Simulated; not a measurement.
**GaH2Cl (SMILES [H][Ga]([H])[Cl]) at 6 levels**

We compute a comparison of 6 runs (HF/STO-3G, CAM-B3LYP/STO-3G, PBE0/STO-3G, UB3LYP/STO-3G, UPBE/STO-3G, wB97M-V/STO-3G) of GaH2Cl. 

The calculation is run with an electronic-structure code.

77 further runs of the same task are left out: 31 that didn't finish, 46 set aside as unsound or not needed.

**1. The system as given**

GaH2Cl: 4 atoms, total charge 0, spin state singlet. As SMILES, `[H][Ga]([H])[Cl]`. The H2–Ga1 distance was set to 1.955 Å, away from the relaxed value.

Bond lengths: Ga1–Cl4 2.069 Å, Ga1–H3 1.564 Å. Angles: H3–Ga1–Cl4 121.1°.

**2. A single-point energy at HF/STO-3G (run 1)**

molecule.yaml reads:

```yaml
crystal:
  periodic: [false, false, false]
  atoms:
    - {symbol: Ga, position_ang: [-0.333188, 0.095040, -0.003800]}
    - {symbol: H, position_ang: [1.622030, 0.103190, 0.012100]}
    - {symbol: H, position_ang: [-1.066318, 1.476700, -0.022770]}
    - {symbol: Cl, position_ang: [-1.395698, -1.679820, 0.004930]}
basis:
  gaussian:
    orbitals: STO-3G
accuracy: high
hamiltonian:
  xc: hf
```

Started as:

```bash
dft run molecule.yaml --threads 1 --pin off --max-ram 2610MiB --events-out events.jsonl --progress --plain --runs-dir runs
```

The program printed:

```text
Warning: RAYON_NUM_THREADS=1 ignored (pool sized by the plan → 1); use --threads N
Functional definition: HF
  name "HF"
  exchange = exact_x
  correlation = 0
430 factors; integrals over basis functions are off by at most 3.5e-8 eV
mean field evaluation 1: about -64125.5048 eV, gradient 1.3e1 eV
mean field evaluation 2: about -64125.5232 eV, gradient 1.3e1 eV
mean field evaluation 4: about -64126.6123 eV, gradient 1.2e0 eV
mean field evaluation 8: about -64126.6294 eV, gradient 3.2e-3 eV
mean field -64126.62866891 eV, -2356.6101369925 hartree, gradient 4.2e-8 eV, S^2 0.000000; 0 other end points of the search recorded, 0 dependent functions left out
reference -64126.62866891 eV, -2356.6101369925 hartree; 25, 25 occupied and 4, 4 virtual orbitals, 430 factors
Total energy: -64126.62866891 eV, -2356.6101369925 hartree
```

Wall time 0.1 s (1 thread of AMD EPYC 9R45 (Zen 5), shared host).

**3. The energy at CAM-B3LYP/STO-3G (run 2)**

run.yaml reads:

```yaml
crystal:
  periodic: [false, false, false]
  atoms:
    - {symbol: Ga, position_ang: [-0.333188, 0.095040, -0.003800]}
    - {symbol: H, position_ang: [1.622030, 0.103190, 0.012100]}
    - {symbol: H, position_ang: [-1.066318, 1.476700, -0.022770]}
    - {symbol: Cl, position_ang: [-1.395698, -1.679820, 0.004930]}
basis:
  gaussian:
    orbitals: STO-3G
accuracy: high
hamiltonian:
  xc: {name: CAM-B3LYP}
```

Started as:

```bash
dft run run.yaml --threads 1 --pin off --max-ram 2610MiB --events-out events.jsonl --progress --plain --runs-dir runs
```

The program printed:

```text
Warning: RAYON_NUM_THREADS=1 ignored (pool sized by the plan → 1); use --threads N
Functional definition: CAM-B3LYP
  name "CAM-B3LYP"
  parameter alpha = 0.19
  parameter beta = 0.46
  parameter omega = 0.33/bohr
  parameter ac = 0.81
  exchange = (1 - alpha - beta)*b88_x + beta*b88_x_sr(omega) + alpha*exact_x + beta*exact_x_lr(omega)
  correlation = (1 - ac)*vwn5_c + ac*lyp_c
430 factors; integrals over basis functions are off by at most 3.5e-8 eV
143 factors; integrals over basis functions are off by at most 1.3e-9 eV
mean field evaluation 1: about -63774.2153 eV, gradient 3.5e2 eV
mean field evaluation 2: about -64069.2374 eV, gradient 9.5e1 eV
mean field evaluation 4: about -63885.5845 eV, gradient 2.7e2 eV
mean field evaluation 8: about -64115.5542 eV, gradient 1.1e2 eV
mean field evaluation 16: about -64181.0628 eV, gradient 3.9e-2 eV
mean field evaluation 32: about -64179.7220 eV, gradient 1.1e1 eV
mean field evaluation 64: about -64181.0822 eV, gradient 4.0e-4 eV
mean field -64181.08225830 eV, -2358.6112694926 hartree, gradient 4.2e-8 eV, S^2 0.000000; 6 other end points of the search recorded, 0 dependent functions left out
reference -64181.08227153 eV, -2358.6112699786 hartree; 25, 25 occupied and 4, 4 virtual orbitals, 430 factors
Total energy: -64181.08227153 eV, -2358.6112699786 hartree
```

Wall time 1.9 s (1 thread of AMD EPYC 9R45 (Zen 5), shared host); peak memory 0.12 GiB.

Runs 3 to 4 aren't shown in full; the table further down has their settings and results.

**4. A single-point energy at UPBE/STO-3G (run 5)**

in.yaml reads:

```yaml
crystal:
  periodic: [false, false, false]
  atoms:
    - {symbol: Ga, position_ang: [-0.333188, 0.095040, -0.003800]}
    - {symbol: H, position_ang: [1.622030, 0.103190, 0.012100]}
    - {symbol: H, position_ang: [-1.066318, 1.476700, -0.022770]}
    - {symbol: Cl, position_ang: [-1.395698, -1.679820, 0.004930]}
basis:
  gaussian: {orbitals: STO-3G}
magnetization: {spin_polarized: true, initial_magnetization: 0}
hamiltonian: {xc: {name: PBE}}
accuracy: high
```

Started as:

```bash
dft run in.yaml --threads 1 --pin off --max-ram 2610MiB --events-out events.jsonl --progress --plain --runs-dir runs
```

The program printed:

```text
Warning: RAYON_NUM_THREADS=1 ignored (pool sized by the plan → 1); use --threads N
Functional definition: PBE
  name "PBE"
  parameter kappa = 0.804
  parameter beta = 0.06672455060314922
  exchange = pbe_x(kappa = kappa, mu = beta*pi^2/3)
  correlation = pbe_c(beta = beta)
430 factors; integrals over basis functions are off by at most 3.5e-8 eV
mean field evaluation 1: about -63547.1569 eV, gradient 1.4e2 eV
mean field evaluation 2: about -64039.7226 eV, gradient 5.7e1 eV
mean field evaluation 4: about -63878.2447 eV, gradient 2.1e2 eV
mean field evaluation 8: about -64152.7445 eV, gradient 3.0e1 eV
mean field evaluation 16: about -64165.6894 eV, gradient 5.7e-2 eV
mean field evaluation 32: about -64165.8465 eV, gradient 8.3e-4 eV
mean field evaluation 64: about -64165.7490 eV, gradient 1.6e0 eV
mean field evaluation 96: about -64159.1151 eV, gradient 2.1e1 eV
mean field evaluation 128: about -64165.8460 eV, gradient 7.1e-2 eV
mean field -64165.84648603 eV, -2358.0513651886 hartree, gradient 2.3e-8 eV, S^2 0.382230; 10 other end points of the search recorded, 0 dependent functions left out
reference -64165.84648786 eV, -2358.0513652560 hartree; 25, 25 occupied and 4, 4 virtual orbitals, 430 factors
Total energy: -64165.84648786 eV, -2358.0513652560 hartree
```

Run time: 3.3 s. Hardware: 1 thread of AMD EPYC 9R45 (Zen 5), shared host; peak memory 0.15 GiB.

**5. A single-point energy at wB97M-V/STO-3G (run 6)**

job.yaml reads:

```yaml
crystal:
  periodic: [false, false, false]
  atoms:
    - {symbol: Ga, position_ang: [-0.333188, 0.095040, -0.003800]}
    - {symbol: H, position_ang: [1.622030, 0.103190, 0.012100]}
    - {symbol: H, position_ang: [-1.066318, 1.476700, -0.022770]}
    - {symbol: Cl, position_ang: [-1.395698, -1.679820, 0.004930]}
basis:
  gaussian: {orbitals: STO-3G}
hamiltonian: {xc: {name: wB97M-V}}
accuracy: high
```

Started as:

```bash
dft run job.yaml --threads 1 --pin off --max-ram 2610MiB --events-out events.jsonl --progress --plain --runs-dir runs
```

The program printed:

```text
Warning: RAYON_NUM_THREADS=1 ignored (pool sized by the plan → 1); use --threads N
Functional definition: wB97M-V
  name "wB97M-V"
  parameter omega = 0.3/bohr
  parameter cx = 0.15
  parameter cx01 = 1.007
  parameter cx10 = 0.259
  parameter css00 = 0.443
  parameter css04 = -1.437
  parameter css10 = -4.535
  parameter css20 = -3.390
  parameter css43 = 4.278
  parameter cos00 = 1.000
  parameter cos10 = 1.358
  parameter cos20 = 2.924
  parameter cos21 = -8.812
  parameter cos60 = -1.390
  parameter cos61 = 9.142
  parameter b = 6.0
  parameter c = 0.01
  gx(w, u) = 1 - cx + cx01*u + cx10*w
  gss(w, u) = css00 + css04*u^4 + css10*w + css20*w^2 + css43*w^4*u^3
  gos(w, u) = cos00 + cos10*w + (cos20 + cos21*u)*w^2 + (cos60 + cos61*u)*w^6
  exchange = spin_sum(e_x_unif_sr(omega)*gx(b97_w, b97_u_x)) + cx*exact_x_sr(omega) + exact_x_lr(omega)
  correlation = spin_sum(e_c_pw_mod_same_spin*gss(b97_w, b97_u_same))
      + integral(e_c_pw_mod_opposite_spin*gos(b97_w_opposite, b97_u_opposite)) + vv10(b, c)
430 factors; integrals over basis functions are off by at most 3.5e-8 eV
131 factors; integrals over basis functions are off by at most 1.2e-9 eV
mean field evaluation 1: about -63905.9461 eV, gradient 3.1e2 eV
mean field evaluation 2: about -64089.6321 eV, gradient 9.6e1 eV
mean field evaluation 4: about -64041.0609 eV, gradient 1.5e2 eV
mean field evaluation 8: about -64183.5873 eV, gradient 2.8e0 eV
mean field evaluation 16: about -64183.6944 eV, gradient 1.1e-1 eV
mean field evaluation 32: about -64183.7124 eV, gradient 1.6e-1 eV
mean field evaluation 64: about -64183.6566 eV, gradient 3.3e0 eV
mean field -64183.71647117 eV, -2358.7080750301 hartree, gradient 2.4e-8 eV, S^2 0.000000; 6 other end points of the search recorded, 0 dependent functions left out
reference -64183.71647358 eV, -2358.7080751186 hartree; 25, 25 occupied and 4, 4 virtual orbitals, 430 factors
Total energy: -64183.71647358 eV, -2358.7080751186 hartree
```

Run time: 18 s. Hardware: 1 thread of AMD EPYC 9R45 (Zen 5), shared host; peak memory 0.3 GiB.

**6. All runs side by side**

| run | level | energy (Eh) | wall time |
| --- | --- | --- | --- |
| 1 | HF/STO-3G | -2356.610137 | 0.1 s |
| 2 | CAM-B3LYP/STO-3G | -2358.611270 | 1.9 s |
| 3 | PBE0/STO-3G | -2358.240126 | 1.7 s |
| 4 | UB3LYP/STO-3G | -2358.583621 | 2.5 s |
| 5 | UPBE/STO-3G | -2358.051365 | 3.3 s |
| 6 | wB97M-V/STO-3G | -2358.708075 | 18 s |

**7. Results**

```
           quantity           value
run 6: total energy  -2358.70808 Eh
```

**Reading.** Totals of different functionals can't be ranked against each other. In runs 1, 2, 3, 4, 5, 6 the basis is minimal, so the values are rough. Spin contamination of the reference: run 4 ⟨S²⟩ = 0.49, run 5 ⟨S²⟩ = 0.38. All runs together took 28 s, the longest 18 s.
